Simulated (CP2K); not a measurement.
# CH6ClNSi (SMILES C[SiH](N)Cl): PM3

What is the energy change on altering one bond length of CH6ClNSi at PM3? 

The results are computed with CP2K 2026.2.

2 further runs of the same task are left out: 2 that didn't finish.

## (1) The structure to begin with

CH6ClNSi has 10 atoms, charge 0, and is taken as a singlet. SMILES: `C[SiH](N)Cl`. The shape is that of a PBE0-D4/def2-TZVP optimisation. This is one conformer, not always the lowest.

Bond lengths: C1–Si2 1.853 Å, Si2–N3 1.706 Å, Si2–Cl4 2.081 Å, C1–H5 1.092 Å, C1–H6 1.092 Å, C1–H7 1.093 Å, Si2–H8 1.480 Å, N3–H9 1.008 Å, N3–H10 1.008 Å. Some angles: C1–Si2–N3 110.0°, C1–Si2–Cl4 106.9°, N3–Si2–Cl4 113.8°, C1–Si2–H8 113.9°, N3–Si2–H8 107.4°, Cl4–Si2–H8 105.0°, Si2–C1–H5 110.6°, Si2–C1–H6 110.4°, Si2–C1–H7 110.6°, Si2–N3–H9 120.0°.

## (2) A single-point energy at PM3

The input, calc.inp:

```
&GLOBAL
 PROJECT calc
 RUN_TYPE ENERGY
 PRINT_LEVEL MEDIUM
&END GLOBAL

&FORCE_EVAL
 METHOD QS
 &DFT
  &QS
   METHOD PM3
   EPS_DEFAULT 1.0E-10
   &SE
    &COULOMB
     CUTOFF [angstrom] 50
     RC_RANGE [angstrom] 0
    &END COULOMB
    &EXCHANGE
     CUTOFF [angstrom] 50
     RC_RANGE [angstrom] 0
    &END EXCHANGE
   &END SE
  &END QS
  &POISSON
   PERIODIC NONE
   POISSON_SOLVER ANALYTIC
  &END POISSON
  &SCF
   SCF_GUESS ATOMIC
   EPS_SCF 1.0E-06
   MAX_SCF 100
   ADDED_MOS 2
   &DIAGONALIZATION
    ALGORITHM STANDARD
   &END DIAGONALIZATION
   &MIXING
    METHOD DIRECT_P_MIXING
    ALPHA 0.4
   &END MIXING
  &END SCF
  &PRINT
   &MOMENTS
    PERIODIC F
    REFERENCE COM
    MAX_MOMENT 1
   &END MOMENTS
   &MO ON
    ENERGIES T
    OCCUPATION_NUMBERS T
    NDIGITS 6
    &EACH
     QS_SCF 0
    &END EACH
    ADD_LAST NUMERIC
   &END MO
   &HIRSHFELD OFF
   &END HIRSHFELD
  &END PRINT
 &END DFT
 &SUBSYS
  &CELL
   ABC 11.6 11.4 11.4
   PERIODIC NONE
  &END CELL
  &COORD
   C     -0.924300     0.960300    -0.429600
   Si    -0.055600    -0.637600    -0.073400
   N      1.200800    -0.379200     1.050800
   Cl     0.594900    -1.392500    -1.900800
   H     -1.720000     0.809500    -1.161600
   H     -1.359500     1.369700     0.485000
   H     -0.226900     1.694300    -0.841400
   H     -0.936500    -1.689500     0.482600
   H      1.847500     0.382600     0.917600
   H      1.662700    -1.168700     1.473800
  &END COORD
  &TOPOLOGY
   &CENTER_COORDINATES
   &END CENTER_COORDINATES
  &END TOPOLOGY
 &END SUBSYS
&END FORCE_EVAL
```

Run with:

```bash
$ OMP_NUM_THREADS=1 cp2k.psmp calc.inp > calc.out
```

Standard output:

```text
CP2K| version string:                                       CP2K version 2026.2
 CP2K| Input file name                                                  calc.inp

 GLOBAL| Basis set file name                                           BASIS_SET
 GLOBAL| Potential file name                                           POTENTIAL
 GLOBAL| Coordinate file name                                      __STD_INPUT__
 GLOBAL| Method name                                                        CP2K
 GLOBAL| Project name                                                       calc
 GLOBAL| Run type                                                         ENERGY
 GLOBAL| FFT library                                                       FFTW3
 GLOBAL| Diagonalization library                                       ScaLAPACK
 GLOBAL| Global print level                                               MEDIUM
 GLOBAL| Total number of message passing processes                             1
 GLOBAL| Number of threads for this process                                    1
 GLOBAL| CPU model name                                                  UNKNOWN

 CELL| Volume [angstrom^3]:                                          1507.536000
 CELL| Vector a [angstrom]:      11.600     0.000     0.000   |a| =    11.600000
 CELL| Vector b [angstrom]:       0.000    11.400     0.000   |b| =    11.400000
 CELL| Vector c [angstrom]:       0.000     0.000    11.400   |c| =    11.400000
 CELL| Angle (b,c), alpha [degree]:                                    90.000000
 CELL| Angle (a,c), beta  [degree]:                                    90.000000
 CELL| Angle (a,b), gamma [degree]:                                    90.000000
 CELL| Numerically orthorhombic:                                             YES
 CELL| Periodicity                                                          NONE

 GENERATE|  Preliminary Number of Bonds generated:                             0
 GENERATE|  Achieved consistency in connectivity generation.

                                   2008 - 2015

 SEMIEMPIRICAL|                             Coulomb Integral cutoff/taper values
 SEMIEMPIRICAL| Cutoff [a.u.]                                             94.486
 SEMIEMPIRICAL| Taper  [a.u.]                                             94.486
 SEMIEMPIRICAL| Range  [a.u.]                                              0.000

 SEMIEMPIRICAL|                            Exchange Integral cutoff/taper values
 SEMIEMPIRICAL| Cutoff [a.u.]                                             94.486
 SEMIEMPIRICAL| Taper  [a.u.]                                             94.486
 SEMIEMPIRICAL| Range  [a.u.]                                              0.000

 ATOMIC KIND INFORMATION

  1. Atomic kind: C                                     Number of atoms:       1

     Orbital Basis Set                                             Carbon_STO-6G

       Number of orbital shell sets:                                           2
       Number of orbital shells:                                               2
       Number of primitive Cartesian functions:                               12
       Number of Cartesian basis functions:                                    4
       Number of spherical basis functions:                                    4
       Norm type:                                                              2

     AE Potential information for                                         Carbon
       Gaussian exponent of the core charge distribution:               3.373250
       Electronic configuration (s p d ...):                       2   2   0   0

  2. Atomic kind: Si                                    Number of atoms:       1

     Orbital Basis Set                                            Silicon_STO-6G

       Number of orbital shell sets:                                           2
       Number of orbital shells:                                               2
       Number of primitive Cartesian functions:                               12
       Number of Cartesian basis functions:                                    4
       Number of spherical basis functions:                                    4
       Norm type:                                                              2

     AE Potential information for                                        Silicon
       Gaussian exponent of the core charge distribution:               1.623245
       Electronic configuration (s p d ...):                       2   2   0   0

  3. Atomic kind: N                                     Number of atoms:       1

     Orbital Basis Set                                           Nitrogen_STO-6G

       Number of orbital shell sets:                                           2
       Number of orbital shells:                                               2
       Number of primitive Cartesian functions:                               12
       Number of Cartesian basis functions:                                    4
       Number of spherical basis functions:                                    4
       Norm type:                                                              2

     AE Potential information for                                       Nitrogen
       Gaussian exponent of the core charge distribution:               3.555556
       Electronic configuration (s p d ...):                       2   3   0   0

  4. Atomic kind: Cl                                    Number of atoms:       1

     Orbital Basis Set                                           Chlorine_STO-6G

       Number of orbital shell sets:                                           2
       Number of orbital shells:                                               2
       Number of primitive Cartesian functions:                               12
       Number of Cartesian basis functions:                                    4
       Number of spherical basis functions:                                    4
       Norm type:                                                              2

     AE Potential information for                                       Chlorine
       Gaussian exponent of the core charge distribution:               2.040608
       Electronic configuration (s p d ...):                       2   5   0   0

  5. Atomic kind: H                                     Number of atoms:       6

     Orbital Basis Set                                           Hydrogen_STO-6G

       Number of orbital shell sets:                                           1
       Number of orbital shells:                                               1
       Number of primitive Cartesian functions:                                6
       Number of Cartesian basis functions:                                    1
       Number of spherical basis functions:                                    1
       Norm type:                                                              2

     AE Potential information for                                       Hydrogen
       Gaussian exponent of the core charge distribution:              12.500000
       Electronic configuration (s p d ...):                       1   0   0   0

 MOLECULE KIND INFORMATION

 All atoms are their own molecule, skipping detailed information

 TOTAL NUMBERS AND MAXIMUM NUMBERS

  Total number of            - Atomic kinds:                                   5
                             - Atoms:                                         10
                             - Shell sets:                                    14
                             - Shells:                                        14
                             - Primitive Cartesian functions:                 84
                             - Cartesian basis functions:                     22
                             - Spherical basis functions:                     22

  Maximum angular momentum of the orbital basis functions:                     1

 MODULE QUICKSTEP: ATOMIC COORDINATES IN ANGSTROM

   Atom Kind Element         X             Y             Z       Z(eff)     Mass
      1    1 C     6      4.811950      6.657900      5.483900   4.0000  12.0107
      2    2 Si   14      5.680650      5.060000      5.840100   4.0000  28.0855
      3    3 N     7      6.937050      5.318400      6.964300   5.0000  14.0067
      4    4 Cl   17      6.331150      4.305100      4.012700   7.0000  35.4530
      5    5 H     1      4.016250      6.507100      4.751900   1.0000   1.0079
      6    5 H     1      4.376750      7.067300      6.398500   1.0000   1.0079
      7    5 H     1      5.509350      7.391900      5.072100   1.0000   1.0079
      8    5 H     1      4.799750      4.008100      6.396100   1.0000   1.0079
      9    5 H     1      7.583750      6.080200      6.831100   1.0000   1.0079
     10    5 H     1      7.398950      4.528900      7.387300   1.0000   1.0079

 SCF PARAMETERS         Density guess:                                    ATOMIC
                        --------------------------------------------------------
                        max_scf:                                             100
                        max_scf_history:                                       0
                        max_diis:                                              4
                        --------------------------------------------------------
                        eps_scf:                                        1.00E-06
                        eps_scf_history:                                0.00E+00
                        eps_diis:                                       1.00E-01
                        eps_eigval:                                     1.00E-05
                        --------------------------------------------------------
                        level_shift [a.u.]:                             0.000000
                        added MOs                                         2    0
                        --------------------------------------------------------
                        Mixing method:                           DIRECT_P_MIXING
                        --------------------------------------------------------
                        No outer SCF

 PW_GRID| Information for grid number                                          1
 PW_GRID| Cutoff [a.u.]                                                      1.0
 PW_GRID| spherical cutoff:                                                   NO
 PW_GRID|   Bounds   1             -4       4                Points:           9
 PW_GRID|   Bounds   2             -4       4                Points:           9
 PW_GRID|   Bounds   3             -4       4                Points:           9
 PW_GRID| Volume element (a.u.^3)   13.96         Volume (a.u.^3)     10173.3573
 PW_GRID| Grid span                                                    FULLSPACE

 POISSON| Solver                                                        ANALYTIC
 POISSON| Periodicity                                                       NONE

 Extrapolation method: initial_guess

 Number of electrons:                                                         26
 Number of occupied orbitals:                                                 13
 Number of molecular orbitals:                                                15

 Number of orbital functions:                                                 22
 Number of independent orbital functions:                                     22

 SCF WAVEFUNCTION OPTIMIZATION

  Step     Update method      Time    Convergence         Total energy    Change
  ------------------------------------------------------------------------------
     1 P_Mix/Diag. 0.40E+00    0.0     0.69620493       -22.6449351946 -2.26E+01
     2 P_Mix/Diag. 0.40E+00    0.0     0.42950466       -24.4424846750 -1.80E+00
     3 P_Mix/Diag. 0.40E+00    0.0     0.26242511       -25.7637411658 -1.32E+00
     4 P_Mix/Diag. 0.40E+00    0.0     0.16002864       -26.6472653808 -8.84E-01
     5 P_Mix/Diag. 0.40E+00    0.0     0.09761602       -27.2115455898 -5.64E-01
     6 DIIS/Diag.  0.66E-02    0.0     0.13809748       -27.5632031984 -3.52E-01
     7 P_Mix/Diag. 0.40E+00    0.0     0.00430278       -28.1140006834 -5.51E-01
     8 DIIS/Diag.  0.26E-03    0.0     0.00352255       -28.1140175316 -1.68E-05
     9 DIIS/Diag.  0.48E-03    0.0     0.00124377       -28.1140567981 -3.93E-05
    10 DIIS/Diag.  0.68E-03    0.0     0.00094147       -28.1140506599  6.14E-06
    11 DIIS/Diag.  0.58E-03    0.0     0.00093636       -28.1140542360 -3.58E-06
    12 DIIS/Diag.  0.72E-03    0.0     0.00435291       -28.1140491712  5.06E-06
    13 DIIS/Diag.  0.32E-04    0.0     0.00013992       -28.1140627495 -1.36E-05
    14 DIIS/Diag.  0.13E-04    0.0     0.00008739       -28.1140627670 -1.75E-08
    15 DIIS/Diag.  0.30E-05    0.0     0.00001989       -28.1140627699 -2.85E-09
    16 DIIS/Diag.  0.10E-05    0.0     0.00000456       -28.1140627700 -1.50E-10
    17 DIIS/Diag.  0.17E-06    0.0     0.00000058       -28.1140627700 -2.37E-11

  *** SCF run converged in    17 steps ***

  Core-core repulsion energy [eV]:                           1434.94541215439995
  Core Hamiltonian energy [eV]:                             -1152.29076626053188
  Two-electron integral energy [eV]:                        -2095.35439939364960
  Electronic energy [eV]:                                   -2199.96796595735623

  Total energy [eV]:                                         -765.02255380295674

  Atomic reference energy [eV]:                               762.09091352599467
  Heat of formation [kcal/mol]:                               -67.60523618915444

 MO| EIGENVALUES AND OCCUPATION NUMBERS
 MO|
 MO|  Index      Eigenvalue [a.u.]        Eigenvalue [eV]             Occupation
 MO|      1              -2.008090             -54.642895               2.000000
 MO|      2              -1.082080             -29.444885               2.000000
 MO|      3              -1.029935             -28.025966               2.000000
 MO|      4              -0.593690             -16.155128               2.000000
 MO|      5              -0.559249             -15.217945               2.000000
 MO|      6              -0.524681             -14.277295               2.000000
 MO|      7              -0.519816             -14.144903               2.000000
 MO|      8              -0.459690             -12.508808               2.000000
 MO|      9              -0.435417             -11.848310               2.000000
 MO|     10              -0.430783             -11.722188               2.000000
 MO|     11              -0.375949             -10.230093               2.000000
 MO|     12              -0.366650              -9.977047               2.000000
 MO|     13              -0.343012              -9.333833               2.000000
 MO|     14               0.005399               0.146909               0.000000
 MO|     15               0.027623               0.751667               0.000000
 MO| Sum:                                                              26.000000
 MO| E(Fermi):           -0.343012 a.u.         -9.333833 eV
 MO| Band gap:            0.348411 a.u.          9.480742 eV

 POPULATION ANALYSIS

  # Atom   Element   Kind        Atomic population                    Net charge
       1      C         1                 4.313784                     -0.313784
       2      Si        2                 3.274390                      0.725610
       3      N         3                 5.197714                     -0.197714
       4      Cl        4                 7.379108                     -0.379108
       5      H         5                 0.930930                      0.069070
       6      H         5                 0.934801                      0.065199
       7      H         5                 0.937868                      0.062132
       8      H         5                 1.126079                     -0.126079
       9      H         5                 0.955667                      0.044333
      10      H         5                 0.949660                      0.050340
 # Total charge                          26.000000                     -0.000000

 SE_DIPOLE| Dipole type                                             non-periodic
 SE_DIPOLE| Moment [a.u.]           0.02825032      -0.54095508      -0.94198142
 SE_DIPOLE| Moment [Debye]          0.07180515      -1.37497053      -2.39427772
 SE_DIPOLE| Derivative [a.u.]       0.00000000       0.00000000       0.00000000

 ENERGY| Total FORCE_EVAL ( QS ) energy [hartree]            -28.114062770042935

 MEMORY| Estimated peak process memory [MiB]                                 138

 -------------------------------------------------------------------------------
 ----                             MULTIGRID INFO                            ----
 -------------------------------------------------------------------------------
 total grid count     :          2970              cutoff [a.u.]            1.00

 -------------------------------------------------------------------------------
 -                                                                             -
 -                                T I M I N G                                  -
 -                                                                             -
 -------------------------------------------------------------------------------
 SUBROUTINE                       CALLS  ASD         SELF TIME        TOTAL TIME
                                MAXIMUM       AVERAGE  MAXIMUM  AVERAGE  MAXIMUM
 CP2K                                 1  1.0    0.002    0.002    0.025    0.025
 qs_energies                          1  2.0    0.000    0.000    0.019    0.019
 scf_env_do_scf                       1  3.0    0.000    0.000    0.018    0.018
 scf_env_do_scf_inner_loop           17  4.0    0.001    0.001    0.018    0.018
 qs_scf_new_mos                      17  5.0    0.000    0.000    0.012    0.012
 calculate_dm_sparse                 17  6.0    0.000    0.000    0.008    0.008
 cp_dbcsr_plus_fm_fm_t               17  7.0    0.000    0.000    0.008    0.008
 dbcsr_multiply_generic              17  8.0    0.000    0.000    0.006    0.006
 qs_ks_update_qs_env                 17  5.0    0.000    0.000    0.004    0.004
 rebuild_ks_matrix                   17  6.0    0.000    0.000    0.004    0.004
 build_se_fock_matrix                17  7.0    0.000    0.000    0.004    0.004
 build_fock_matrix_coulomb           17  8.0    0.001    0.001    0.003    0.003
 make_m2s                            34  9.0    0.000    0.000    0.003    0.003
 qs_init_subsys                       1  2.0    0.000    0.000    0.003    0.003
 dbcsr_finalize                     302 10.2    0.001    0.001    0.002    0.002
 -------------------------------------------------------------------------------

 -------------------------------------------------------------------------------
```

Run time: 0.22 s. Hardware: 1 thread of Arm Neoverse V2, shared host.

(Part 1 of 2 ends here.)
